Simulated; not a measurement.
# MgCoF6: the cost of one run

Method: DFT PBE+U, scalar-relativistic, plane waves, PAW.

**1. Starting point**

The structure is trigonal, space group R-3 (No. 148). The conventional cell has a = 5.018 Å, b = 5.018 Å, c = 13.294 Å, α = 90.00°, β = 90.00°, γ = 120.00°. Around Mg (site symmetry -3) lie 6 F at 1.98 Å. Co (site symmetry -3) has 6 F at 1.84 Å as nearest neighbours. F (site symmetry 1) has 1 Co at 1.84 Å and 1 Mg at 1.98 Å as nearest neighbours.

As a file:

```xyz
8
Lattice="-2.5092 4.3461 0.0000 -5.0184 0.0000 0.0000 -2.5092 1.4487 4.4314" Properties=species:S:1:pos:R:3 pbc="T T T"
Mg   -5.0184    2.8974    2.2157
Co    0.0000    0.0000    0.0000
F    -3.4291    2.6403    3.3654
F    -6.0357    1.6495    3.3654
F    -4.4464    1.3924    1.0660
F    -4.0011    4.1452    1.0660
F    -6.6077    3.1545    1.0660
F    -5.5904    4.4023    3.3654
```

The structure comes from the Materials Project (structure only).

**2. Ground state at the listed geometry**

The input, input.yaml:

```yaml
crystal:
  lattice:
    - [-2.5091984753, 4.3460592455, 0.0]
    - [-5.0183969506, 0.0, 0.0]
    - [-2.5091984753, 1.4486864152, 4.4313752987]
  atoms:
    - { symbol: Mg, position: [0.5, 0.5, 0.5] }
    - { symbol: Co, position: [0.0, 0.0, 0.0], spin: 3.0 }
    - { symbol: F, position: [0.35436413, 0.12639877, 0.75943831] }
    - { symbol: F, position: [0.12639877, 0.75979879, 0.75943831] }
    - { symbol: F, position: [0.24020121, 0.64563587, 0.24056169] }
    - { symbol: F, position: [0.87360123, 0.24020121, 0.24056169] }
    - { symbol: F, position: [0.64563587, 0.87360123, 0.24056169] }
    - { symbol: F, position: [0.75979879, 0.35436413, 0.75943831] }
magnetization:
  spin_polarized: true
basis:
  ecutwfc: 420
  fft_grid_basis: typed
kpoints:
  mp_grid: { grid: [6, 6, 6] }
hamiltonian:
  xc: pbe
  hubbard: { sites: [{ species: Co, l: d, u_eff: 3.32 }] }
  pseudopotentials: { kind: paw }
scf:
  occupations: { method: gaussian, width: 0.05 }
output:
  forces: true
  stress: true
  eigenvalues: true
  bader: true
  write_density: true
  volumetric_format: npy
  populations: true
  elf: true
```

The run is started by

```
$ dft run input.yaml --threads 2 --pin off --max-ram 4096MiB --backend cpu --events-out ev --progress --plain --runs-dir out
```

**Question.** How long does this run take on 2 threads of Arm Neoverse N1, shared host, and how much memory does it need?

About 13 min, with a peak of 2.5 GiB.
